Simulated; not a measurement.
# ZrNbO3: a trial structure relaxed, part 2 of 2

The task: take a trial cell of ZrNbO3 to zero force and stress.

DFT PBE, scalar-relativistic, plane waves, PAW. The steps go on from the part before.

## (4) Relaxation on the finer mesh

The end of the coarse run is made exact in the group found at a tolerance of 0.06 Å and reduced to its primitive cell.

The input, input.yaml:

```yaml
crystal:
  lattice:
    - [3.9887816884, 0.0, 0.0]
    - [0.0, 3.9887816884, 0.0]
    - [0.0, 0.0, 3.9887816884]
  atoms:
    - { symbol: Zr, position: [0.5, 0.5, 0.5] }
    - { symbol: Nb, position: [0.0, 0.0, 0.0] }
    - { symbol: O, position: [0.0, 0.0, 0.5] }
    - { symbol: O, position: [0.5, 0.0, 0.0] }
    - { symbol: O, position: [0.0, 0.5, 0.0] }
basis:
  ecutwfc: 420
kpoints:
  mp_grid: { grid: [10, 10, 10] }
hamiltonian:
  xc: pbe
scf:
  occupations: { method: gaussian, width: 0.1 }
output:
  forces: true
  stress: true
  eigenvalues: true
relax:
  adjacent_minimum: "off"
  f_tol: 0.01
  max_steps: 80
  cell: { stress_tol: 0.05 }
```

Run with:

```bash
$ dft run input.yaml --threads 1 --pin off --max-ram 2560MiB --backend cpu --events-out ev --progress --plain --runs-dir out
```

Output, shortened:

```text
Warning: RAYON_NUM_THREADS=1 ignored (pool sized by the plan → 1); use --threads N
[...]
Pseudopotentials: kind: paw
Pseudopotential: Zr, paw, valence charge 12, recommended cutoff 420 eV (normal), Zr.paw
Pseudopotential: Nb, paw, valence charge 13, recommended cutoff 420 eV (normal), Nb.paw
Pseudopotential: O, paw, valence charge 6, recommended cutoff 420 eV (normal), O.paw
Functional definition: PBE
[...]
Crystal: 5 atoms, lattice volume = 63.463 Å³
Basis set: ecut = 420 eV, 1237 PW (Γ), exchange–correlation on 54×54×54 points (8 copies of the dense FFT grid, shifted against one another)
Bands: 27, of which v1, the nominal top of the filled ones, is band 22 counted from 1 (21 counted from 0)
Symmetry: 48 space group operations
Space group: Pm-3m (ITA 221), of the structure as read, at distance tolerance 4.0e-5 Å
k-points: 56 of 1000
[...]
--- Band table (eV; the first three rows and the last of 56) ---
[... band rows left out ...]
[...]
--- Relaxed structure (2 steps of the walk, 2 accepted, 1 SCFs on fresh bases) ---
  F+E_penalty+E_count = -10440.13773077 eV   max|allowed force component| = 3.261e-29 eV/Å   (the final SCF, on the basis selected at the relaxed cell)
  cell:  # Å, volume = 63.5129 Å³
    - [3.9898257900278242, -6.419766481290786e-35, -6.419766481290786e-35]
    - [-6.419766481290786e-35, 3.9898257900278242, 2.0061770254033706e-36]
    - [-6.419766481290786e-35, 2.0061770254033706e-36, 3.9898257900278242]
  atoms:
    - { symbol: Zr, position: [0.49999999999999994, 0.49999999999999994, 0.49999999999999994] }
    - { symbol: Nb, position: [3.8224567259236364e-36, -1.609455463546794e-36, -8.04727731773397e-37] }
    - { symbol: O, position: [-5.2307302565270785e-36, 1.4082735306034443e-36, 0.49999999999999994] }
    - { symbol: O, position: [0.49999999999999994, 2.4141831953201922e-36, 1.2070915976600958e-36] }
    - { symbol: O, position: [3.822456725923638e-36, 0.49999999999999994, 2.011819329433492e-37] }
```

It took 38 s on 1 thread of Intel Xeon at 2.50GHz (Skylake/Cascade Lake), shared host; peak memory 0.42 GiB.

Step by step:

```csv
step,E - E(step 1) (eV/cell),largest force component (eV/Å),pressure (GPa),volume (Å³)
1,0.0000,0.0000,0.13,63.46
2,0.0002,0.0000,-0.03,63.51
3,0.0000,0.0000,-0.02,63.51
```

Step 1 is the start. Step 3 repeats the geometry before it on a plane-wave basis chosen anew for that cell, so its energy need not be comparable with the rows above.

|  | before | after | change |
| --- | --- | --- | --- |
| a (Å) | 3.989 | 3.990 | 0.0 % |
| b (Å) | 3.989 | 3.990 | 0.0 % |
| c (Å) | 3.989 | 3.990 | 0.0 % |
| volume (Å³/atom) | 12.69 | 12.70 | +0.1 % |
| shortest distance (Å) | 1.994 | 1.995 | 0.0 % |
| space group (0.01 Å) | Pm-3m | Pm-3m | same |

Forces and stress were held to the start's 48 operations: a distortion of lower symmetry was not tested.

## (5) Summary of results

This closing draws on all 2 parts. Changes of volume or cell count from the first structure of part 1.

| quantity | value |
| --- | --- |
| symmetry at the end (tolerance 0.05 Å) | space group Pm-3m (No. 221) |
| conventional cell | a = 3.990 Å, b = 3.990 Å, c = 3.990 Å, α = 90.00°, β = 90.00°, γ = 90.00° |
| volume | 12.70 Å³/atom |
| energy over the elements (uncorrected; H, N, O, F and Cl as molecules) | -1.82 eV/atom |
| gap on the mesh | none (metal) |

What this shows: The space group Pm-3m (No. 221) is kept, and the volume per atom grows by 30.1 % from the first guess. A negative formation energy is needed for stability but isn't enough; other structures and compounds were not set against it here. No finished test with a distortion of lower symmetry is shown, so the end may be a saddle point. Some metallic runs here have no spin polarisation while others do; where cell and settings agree, the difference is what magnetism gains. Other magnetic orders were not searched.
